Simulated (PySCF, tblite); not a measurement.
**C₅H₉BCl₂: geometry, infrared bands and NMR shifts**

Wanted: the infrared bands and NMR shifts of C₅H₉BCl₂ (`C=C(BC)CC(Cl)Cl`), by calculation.

Computed with tblite 0.8.0 and PySCF 2.14.0, with density-fitted response routines of our own, on a single molecule in the gas phase. Atoms count from 0, in the outputs and in this text.

### 1 Starting geometry

17 atoms, charge 0, multiplicity 1; geometry from: force field or distance geometry start.

Bonds of the start (Å): C0–C1 1.36, C1–B2 1.56, B2–C3 1.59, C1–C4 1.48, C4–C5 1.50, C5–Cl6 1.79, C5–Cl7 1.78, C0–H8 1.09, C0–H9 1.09, B2–H10 1.19, C3–H11 1.08, C3–H12 1.12, C3–H13 1.10, C4–H14 1.12, C4–H15 1.13, C5–H16 1.11.

### 2 Relaxing the molecule with GFN2-xTB

Job settings and geometry (Å):

```
{"job": {"kind": "relax", "xc": "GFN2-xTB", "basis": "xTB"}, "charge": 0, "multiplicity": 1}
C      0.567000    -1.491000     0.739700
C      0.039800    -0.561700    -0.098800
B      0.989700     0.409400    -0.862500
C      2.455900     0.652000    -0.300200
C     -1.439900    -0.548600    -0.202900
C     -2.078300     0.753200     0.191400
Cl    -3.856200     0.642200    -0.004500
Cl    -1.758200     1.195500     1.885700
H     -0.077500    -2.182900     1.291700
H      1.650300    -1.533200     0.859900
H      0.473800     1.267400    -1.505700
H      3.017000     1.395900    -0.838100
H      2.954800    -0.341700    -0.388000
H      2.373000     0.945100     0.754000
H     -1.726100    -0.820500    -1.249700
H     -1.856900    -1.336000     0.493700
H     -1.735300     1.566900    -0.476700
```

On the command line:

```console
OMP_NUM_THREADS=1 python probes_run.py task.json out
```

The driver reads the jobs from task.json and runs them one after another.

Log:

```text
step      E/eV     max force
  0    -695.89161    1.961
  1    -696.03185    1.208
  2    -696.09383    0.838
  3    -696.14234    0.453
  4    -696.16777    0.289
  5    -696.17557    0.265
  6    -696.18505    0.199
  7    -696.18986    0.149
  8    -696.19382    0.134
  9    -696.19733    0.146
 10    -696.20166    0.186
 11    -696.20637    0.185
 12    -696.21096    0.162
 13    -696.21488    0.140
 14    -696.21835    0.150
 15    -696.22104    0.109
 16    -696.22279    0.093
 17    -696.22390    0.076
 18    -696.22471    0.071
 19    -696.22551    0.071
 20    -696.22636    0.107
 21    -696.22716    0.109
 22    -696.22780    0.068
 23    -696.22830    0.061
 24    -696.22879    0.072
 25    -696.22936    0.088
 26    -696.22996    0.085
 27    -696.23044    0.060
 28    -696.23077    0.053
 29    -696.23099    0.052
 30    -696.23118    0.040
 31    -696.23138    0.033
 32    -696.23161    0.052
 33    -696.23192    0.071
 34    -696.23237    0.075
 35    -696.23292    0.070
 36    -696.23340    0.051
 37    -696.23373    0.040
 38    -696.23400    0.048
 39    -696.23428    0.056
 40    -696.23457    0.045
 41    -696.23480    0.040
 42    -696.23500    0.037
 43    -696.23525    0.045
 44    -696.23564    0.066
 45    -696.23617    0.082
 46    -696.23677    0.077
 47    -696.23742    0.063
 48    -696.23818    0.080
 49    -696.23918    0.084
 50    -696.24031    0.088
 51    -696.24114    0.063
 52    -696.24159    0.036
 53    -696.24191    0.045
 54    -696.24225    0.054
 55    -696.24260    0.045
 56    -696.24285    0.036
 57    -696.24299    0.027
 58    -696.24312    0.026
 59    -696.24329    0.026
 60    -696.24340    0.021
 61    -696.24349    0.020
 62    -696.24357    0.017
 63    -696.24366    0.020
 64    -696.24376    0.025
 65    -696.24385    0.025
 66    -696.24394    0.022
 67    -696.24405    0.023
 68    -696.24419    0.029
 69    -696.24435    0.025
 70    -696.24448    0.026
 71    -696.24459    0.022
 72    -696.24468    0.022
 73    -696.24477    0.021
 74    -696.24484    0.018
 75    -696.24488    0.016
 76    -696.24491    0.013
 77    -696.24493    0.014
 78    -696.24496    0.013
 79    -696.24499    0.013
 80    -696.24502    0.012
 81    -696.24506    0.016
 82    -696.24510    0.017
 83    -696.24514    0.016
 84    -696.24518    0.017
 85    -696.24523    0.017
 86    -696.24528    0.021
 87    -696.24536    0.020
 88    -696.24544    0.021
 89    -696.24552    0.021
 90    -696.24560    0.024
 91    -696.24569    0.029
 92    -696.24580    0.031
 93    -696.24599    0.035
 94    -696.24623    0.040
 95    -696.24651    0.038
 96    -696.24675    0.060
 97    -696.24710    0.051
 98    -696.24743    0.050
 99    -696.24788    0.041
100    -696.24807    0.039
101    -696.24838    0.058
102    -696.24866    0.044
103    -696.24889    0.037
104    -696.24923    0.050
105    -696.24935    0.028
106    -696.24951    0.021
107    -696.24965    0.020
108    -696.24970    0.018
109    -696.24976    0.017
110    -696.24982    0.017
111    -696.24988    0.014
112    -696.24995    0.016
113    -696.25004    0.018
114    -696.25010    0.016
115    -696.25013    0.034
116    -696.25017    0.021
117    -696.25024    0.014
118    -696.25031    0.021
119    -696.25039    0.021
120    -696.25044    0.016
121    -696.25048    0.013
122    -696.25050    0.015
123    -696.25052    0.011
124    -696.25054    0.015
125    -696.25057    0.011
126    -696.25060    0.011
127    -696.25064    0.013
128    -696.25068    0.016
129    -696.25073    0.016
130    -696.25076    0.009
```

The steps of the relaxation: (not every step is listed)

| step | energy from step 0 (eV) | largest force (eV/Å) |
| --- | --- | --- |
| 0 | 0.0000 | 1.9606 |
| 1 | -0.1402 | 1.2079 |
| 2 | -0.2022 | 0.8379 |
| 3 | -0.2507 | 0.4533 |
| 4 | -0.2762 | 0.2891 |
| 5 | -0.2840 | 0.2648 |
| 6 | -0.2934 | 0.1990 |
| 7 | -0.2982 | 0.1486 |
| 8 | -0.3022 | 0.1337 |
| 19 | -0.3339 | 0.0715 |
| 30 | -0.3396 | 0.0399 |
| 41 | -0.3432 | 0.0399 |
| 52 | -0.3500 | 0.0359 |
| 63 | -0.3520 | 0.0203 |
| 74 | -0.3532 | 0.0177 |
| 85 | -0.3536 | 0.0169 |
| 96 | -0.3551 | 0.0595 |
| 107 | -0.3580 | 0.0197 |
| 118 | -0.3587 | 0.0209 |
| 125 | -0.3590 | 0.0110 |
| 126 | -0.3590 | 0.0110 |
| 127 | -0.3590 | 0.0135 |
| 128 | -0.3591 | 0.0157 |
| 129 | -0.3591 | 0.0164 |
| 130 | -0.3591 | 0.0087 |

Close pairs (by a distance rule), those that changed most:

| bond | before (Å) | after (Å) | change (Å) |
| --- | --- | --- | --- |
| C4–H15 | 1.131 | 1.092 | -0.039 |
| C1–C4 | 1.483 | 1.515 | +0.032 |
| C4–H14 | 1.119 | 1.093 | -0.026 |
| C3–H12 | 1.115 | 1.091 | -0.024 |
| C0–C1 | 1.358 | 1.334 | -0.024 |
| B2–C3 | 1.589 | 1.568 | -0.020 |
| B2–H10 | 1.190 | 1.174 | -0.016 |
| C4–C5 | 1.503 | 1.518 | +0.016 |

The end geometry stands in the next job.

### 3 Harmonic vibrations with GFN2-xTB

Job settings and geometry (Å):

```
{"job": {"kind": "ir", "xc": "GFN2-xTB", "basis": "xTB"}, "charge": 0, "multiplicity": 1}
C      0.501504    -1.468065     0.936326
C      0.030857    -0.607880     0.031378
B      0.950200     0.332354    -0.805061
C      2.405519     0.706278    -0.355248
C     -1.461013    -0.572565    -0.229507
C     -2.033021     0.763154     0.210305
Cl    -3.771231     0.863719    -0.161712
Cl    -1.802241     0.993443     1.959736
H     -0.136572    -2.150343     1.477772
H      1.552885    -1.536868     1.157003
H      0.547963     0.752187    -1.825398
H      2.634149     1.752079    -0.552445
H      3.114123     0.135530    -0.957716
H      2.630046     0.503461     0.687805
H     -1.651970    -0.681444    -1.299702
H     -1.973701    -1.376060     0.303124
H     -1.544495     1.603049    -0.287648
```

Log:

```text
mode    cm-1     km/mol
  1      24.4      0.62
  2      44.8      1.08
  3      58.5      0.33
  4      68.1      1.85
  5     126.8      1.57
  6     212.2      1.51
  7     234.9      1.69
  8     260.6      2.17
  9     347.4      2.99
 10     395.1      0.12
 11     414.8      0.78
 12     476.9      1.24
 13     611.8      8.96
 14     632.7      4.13
 15     661.3      1.34
 16     731.3      0.55
 17     758.5      3.37
 18     833.2    157.04
 19     901.8     12.89
 20     931.3     37.15
 21     963.0      2.22
 22     965.9     10.32
 23    1022.5     18.52
 24    1055.8      5.54
 25    1103.2     34.59
 26    1143.9     81.16
 27    1161.5     62.88
 28    1220.7     12.20
 29    1266.2     69.09
 30    1293.6     14.24
 31    1378.2     45.03
 32    1412.1      5.84
 33    1455.3      7.78
 34    1473.6      3.39
 35    1495.0      2.89
 36    1650.7     23.72
 37    2606.3    122.85
 38    2942.5      0.07
 39    2970.0     11.79
 40    2983.2     18.15
 41    2988.4     18.32
 42    3025.7     19.82
 43    3050.4     27.54
 44    3078.0     24.00
 45    3124.5     24.12
```

Which atoms move in the most intense modes:

| cm⁻¹ | km/mol | atoms |
| --- | --- | --- |
| 833 | 157.0 | B2 29 %, H10 18 %, H12 18 %, C3 11 % |
| 931 | 37.1 | H8 40 %, H9 30 %, C0 23 % |
| 1103 | 34.6 | H10 14 %, H15 12 %, C5 11 %, H14 10 % |
| 1144 | 81.2 | H15 21 %, H16 18 %, B2 17 %, H14 14 % |
| 1162 | 62.9 | H16 89 % |
| 1266 | 69.1 | C1 44 %, B2 25 % |
| 1378 | 45.0 | H12 31 %, H11 28 %, H13 21 %, C3 18 % |
| 2606 | 122.8 | H10 92 % |

### 4 Nuclear shieldings: PBE0/pcSseg-1

Settings changed since step 3:

```diff
@@ -1,2 +1,2 @@
-{"job": {"kind": "ir", "xc": "GFN2-xTB", "basis": "xTB"}, "charge": 0, "multiplicity": 1}
+{"job": {"kind": "nmr", "xc": "PBE0", "basis": "pcSseg-1"}, "charge": 0, "multiplicity": 1}
 C      0.501504    -1.468065     0.936326
```

With the program's defaults for keys left out, this is: GIAO PBE0/pcSseg-1 NMR shielding, non-relativistic, gas phase.

Log:

```text
coarse grid: 15344 points
cycle   1  E = -1140.4098664171  dE =  7.825e-01  |g| = 5.119e-01  |ddm| = 3.640e+00
cycle   2  E = -1140.3713038841  dE =  3.856e-02  |g| = 6.740e-01  |ddm| = 1.055e+00
cycle   3  E = -1140.4784158337  dE = -1.071e-01  |g| = 9.088e-02  |ddm| = 6.265e-01
cycle   4  E = -1140.4801708789  dE = -1.755e-03  |g| = 3.826e-02  |ddm| = 1.155e-01
cycle   5  E = -1140.4805070951  dE = -3.362e-04  |g| = 1.349e-02  |ddm| = 4.487e-02
cycle   6  E = -1140.4805490479  dE = -4.195e-05  |g| = 3.487e-03  |ddm| = 1.271e-02
cycle   7  E = -1140.4805521704  dE = -3.122e-06  |g| = 9.785e-04  |ddm| = 4.080e-03
final grid: 139088 points
cycle   8  E = -1140.5252744824  dE = -5.348e-05  |g| = 8.941e-03  |ddm| = 3.394e-02
cycle   9  E = -1140.5252690753  dE =  5.407e-06  |g| = 9.800e-03  |ddm| = 1.618e-02
cycle  10  E = -1140.5252935697  dE = -2.449e-05  |g| = 1.409e-03  |ddm| = 9.431e-03
cycle  11  E = -1140.5252939635  dE = -3.937e-07  |g| = 4.125e-04  |ddm| = 1.714e-03
cycle  12  E = -1140.5252940035  dE = -4.004e-08  |g| = 8.500e-05  |ddm| = 3.962e-04
cycle  13  E = -1140.5252940049  dE = -1.366e-09  |g| = 4.813e-05  |ddm| = 1.211e-04
cycle  14  E = -1140.5252940055  dE = -6.121e-10  |g| = 9.027e-06  |ddm| = 4.421e-05
converged SCF energy = -1140.5252940055

GIAO shielding tensors (ppm)
atom      isotropic    diamagn.    paramagn.     s11        s22        s33       span
  0 C       37.961     253.905    -215.944    -73.255     34.946    152.192    225.447
  1 C       26.397     258.804    -232.408    -91.018     -0.711    170.919    261.938
  2 B       22.571     191.476    -168.905    -48.079     -3.467    119.258    167.338
  3 C      174.488     252.393     -77.905    147.788    184.458    191.217     43.429
  4 C      126.782     246.350    -119.568    111.480    119.936    148.930     37.451
  5 C       99.758     244.322    -144.564     60.244    113.875    125.155     64.911
  6 Cl     663.063    1144.219    -481.156    382.410    590.850   1015.928    633.518
  7 Cl     688.765    1146.467    -457.703    454.498    631.268    980.528    526.030
  8 H       25.212      31.091      -5.879     21.059     24.808     29.768      8.709
  9 H       25.099      32.070      -6.971     22.962     24.212     28.125      5.163
 10 H       24.422      30.780      -6.358     17.975     25.743     29.548     11.573
 11 H       30.458      29.190       1.268     27.306     28.130     35.938      8.632
 12 H       31.013      28.552       2.461     26.680     28.856     37.503     10.823
 13 H       30.346      32.012      -1.666     26.711     30.376     33.951      7.240
 14 H       28.245      29.790      -1.546     24.601     27.464     32.669      8.068
 15 H       28.933      30.840      -1.907     25.985     29.221     31.593      5.608
 16 H       26.217      28.503      -2.286     22.016     26.006     30.629      8.613
```

Run time: 77 s. Hardware: 1 thread of Arm Neoverse N1, shared host; peak memory 0.86 GiB.

Shifts follow as δ = σ(reference) − σ, with reference shieldings (ppm) from runs at the same level and on the same kind of geometry: ¹H TMS 31.72, ¹³C TMS 186.9, ¹¹B BF3·OEt2 100.1, ³⁵Cl HCl 950. The references are single molecules in the gas phase. Atoms listed in one row are averaged.

```
        atoms                              environment  σ (ppm)  δ (ppm)  δ scaled to CDCl3
           C1          fully substituted alkene carbon     26.4    160.5              154.8
           C0                     terminal =CH2 carbon     38.0    149.0              143.5
           C5                    sp3 CH bonded to 2 Cl     99.8     87.2               83.2
           C4                          allylic sp3 CH2    126.8     60.1               56.8
           C3                methyl carbon bonded to B    174.5     12.4               10.2
          H10        hydrogen on a boron bonded to 2 C    24.42     7.29                  –
           H9       hydrogen on a terminal =CH2 carbon    25.10     6.62               6.34
           H8       hydrogen on a terminal =CH2 carbon    25.21     6.51               6.24
          H16     hydrogen on an sp3 CH bonded to 2 Cl    26.22     5.50               5.29
     H14, H15           hydrogen on an allylic sp3 CH2    28.59     3.13               3.05
H11, H12, H13  hydrogen on a methyl carbon bonded to B    30.61     1.11               1.15
           B2                   boron bonded to 2 C, H     22.6     77.5                  –
     Cl6, Cl7                     chlorine bonded to C      676      274                  –
```

The scaled column applies a straight-line fit of computed shieldings to shifts measured in CDCl3, with any fitted terms for Cl, Br or S neighbours (root-mean-square error 0.16 ppm for H, 1.9 ppm for C).

The run also stored atomic charges by several schemes (e):

| atoms | Mulliken | IAO | Hirshfeld | ESP fit |
| --- | --- | --- | --- | --- |
| C0 | -0.03 | -0.23 | -0.06 | -0.32 |
| C1 | -0.51 | -0.12 | -0.07 | -0.19 |
| B2 | 0.36 | 0.16 | 0.16 | 0.55 |
| C3 | -0.53 | -0.58 | -0.19 | -0.71 |
| C4 | -0.06 | -0.26 | -0.09 | -0.12 |
| C5 | -0.25 | -0.08 | 0.04 | -0.35 |
| Cl6, Cl7 | -0.06 | -0.08 | -0.06 | -0.04 |

Mayer bond orders: C0–C1 1.93, C1–B2 0.95, B2–C3 1.06, C1–C4 1.03, C4–C5 0.95, C5–Cl6 1.02, C5–Cl7 1.01.

The fields below are evaluated on a grid from the run's orbitals.

Frontier orbitals at PBE0/pcSseg-1, with the share of their density that lies nearest to each atom:

```
orbital  energy (eV)                                    lies on
   HOMO        -8.07  C0, C1 about 30 % each; Cl7 11 %; Cl6 7 %
   LUMO        -2.03                  B2 35 %; C0 21 %; C1 10 %
```

ELF in a plane through or near 6 of the atoms.

Ten even steps from '0' (0.00) to '9' (1.00):
```
0000000000000000000000000000
0000000000000000000000000000
0000000000000000000000000000
0000000000000000000000000000
0000000000000000000014420000
0000004972001002971058862000
0000017995012004994168874000
0000015997531103996565375100
0000024553951310541783387100
0000035625858852697548986100
0000012675327656465204764000
0000000341005864344100110000
0000000001775572036400000000
0000000029993188001100000000
0000000049997899600000000000
0000000006862899900000000000
0000000000000489300000000000
0000000000000000000000000000
0000000000000000000000000000
0000000000000000000000000000
```
The map spans 12.6 Å across and 10.4 Å up, centred on the molecule. Atoms in the plane (x, y in Å): C0 (-0.3, -1.8), C3 (-2.5, 0.6), C5 (2.0, 0.7), Cl6 (3.7, 1.2), H8 (0.4, -2.6), H9 (-1.4, -2.0).

On the surface of density 0.002 e/bohr³ the electrostatic potential runs from -0.73 V near Cl7 to 1.29 V near H16.

### 5 Results

```
                                                                quantity                                   value
                               strongest single infrared mode (GFN2-xTB)                    833 cm⁻¹, 157 km/mol
                                            zero-point energy (GFN2-xTB)                           79.4 kcal/mol
                                  ¹³C shifts against TMS (PBE0/pcSseg-1)      160.5, 149.0, 87.2, 60.1, 12.4 ppm
  ¹H shifts against TMS (PBE0/pcSseg-1, means over atoms taken as alike)  7.29, 6.62, 6.51, 5.50, 3.13, 1.11 ppm
                             ¹¹B shifts against BF3·OEt2 (PBE0/pcSseg-1)                                77.5 ppm
³⁵Cl shifts against HCl (PBE0/pcSseg-1, means over atoms taken as alike)                                 274 ppm
                                   surface potential, least and greatest                      -0.73 V and 1.29 V
```

In words: The optimisation took 130 steps and gained 0.359 eV; among the close pairs (by a distance rule), C4–H15 changed most, from 1.131 to 1.092 Å. All 45 modes are real, so the xTB geometry is a minimum. The strongest single mode, at 833 cm⁻¹, is carried by B2, H10, H12, C3. Unscaled tight-binding wavenumbers are off by several per cent, some by more. Its intensities can rank the bands wrongly. C5 stands next to heavy halogen, whose spin-orbit shielding this run leaves out, so the computed shift lies too far downfield, most of all for carbon beside Br or I. C1 (fully substituted alkene carbon) lies farthest downfield among carbon, at 160.5 ppm; as expected for a trigonal carbon in a double bond. At PBE0/pcSseg-1: The largest span, 580 ppm, is at Cl6, Cl7, where the paramagnetic term is -469 ppm. By nearest atom (PBE0/pcSseg-1), the HOMO sits on C0, C1 about 30 % each; Cl7 11 % and the LUMO on B2 35 %; C0 21 %.
